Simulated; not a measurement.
# BaZn2C2: the cost of one run

Program: an electronic-structure code. Level of theory: DFT PBEsol, scalar-relativistic, plane waves, PAW. These are calculated values, not measurements.

2 further runs of the same task are left out: 2 set aside as unsound or not needed. Runs told in other sessions of the task aren't counted.

### 1 The starting structure

It takes space group I4/mmm (No. 139, tetragonal). The conventional cell has a = 4.649 Å, b = 4.649 Å, c = 11.231 Å, α = 90.00°, β = 90.00°, γ = 90.00°. Ba (site symmetry 4/mmm) is surrounded by 8 Ge at 3.53 Å and 8 Cd at 3.65 Å. Around Cd (site symmetry -4m2) lie 4 Ge at 2.79 Å. Around Ge (site symmetry 4mm) lie 1 Ge at 2.55 Å and 4 Cd at 2.79 Å.

As a file:

```
Ba Cd Ge
1.0
    -2.32471    2.32471    5.61563
     2.32471   -2.32471    5.61563
     2.32471    2.32471   -5.61563
Ba Cd Ge
1 2 2
Direct
  0.00000 0.00000 0.00000
  0.75000 0.25000 0.50000
  0.25000 0.75000 0.50000
  0.38667 0.38667 0.00000
  0.61333 0.61333 0.00000
```

It is the result of an earlier relaxation at this level (volume 24.28 Å³/atom; gap on the mesh: none (metal)).

### 2 The substitution Cd → Zn, Ge → C

The start of BaZn2C2: fractional positions of relaxed BaCd2Ge2, cell scaled by 0.876, a guess from tabulated radii.

### 3 Probe: one point at the start (BaZn2C2)

Contents of input.yaml:

```yaml
crystal:
  lattice:
    - [-2.0373007482, 2.0373007482, 4.9213564116]
    - [2.0373007482, -2.0373007482, 4.9213564116]
    - [2.0373007482, 2.0373007482, -4.9213564116]
  atoms:
    - { symbol: Ba, position: [0.0, 0.0, 0.0] }
    - { symbol: Zn, position: [0.75, 0.25, 0.5] }
    - { symbol: Zn, position: [0.25, 0.75, 0.5] }
    - { symbol: C, position: [0.3866685138, 0.3866685138, 0.0] }
    - { symbol: C, position: [0.6133314862, 0.6133314862, 0.0] }
basis:
  ecutwfc: 420
kpoints:
  mp_grid: { grid: [6, 6, 6] }
hamiltonian:
  xc: pbesol
scf:
  occupations: { method: gaussian, width: 0.1 }
output:
  forces: true
  stress: true
  eigenvalues: true
```

Command:

```console
> dft run input.yaml --threads 1 --pin off --max-ram 2560MiB --backend cpu --events-out ev --progress --plain --runs-dir out
```

What time and memory should one allow on 1 thread of Intel Xeon Platinum 8488C (Sapphire Rapids), shared host?

About 3.6 s, with a peak of 0.46 GiB.
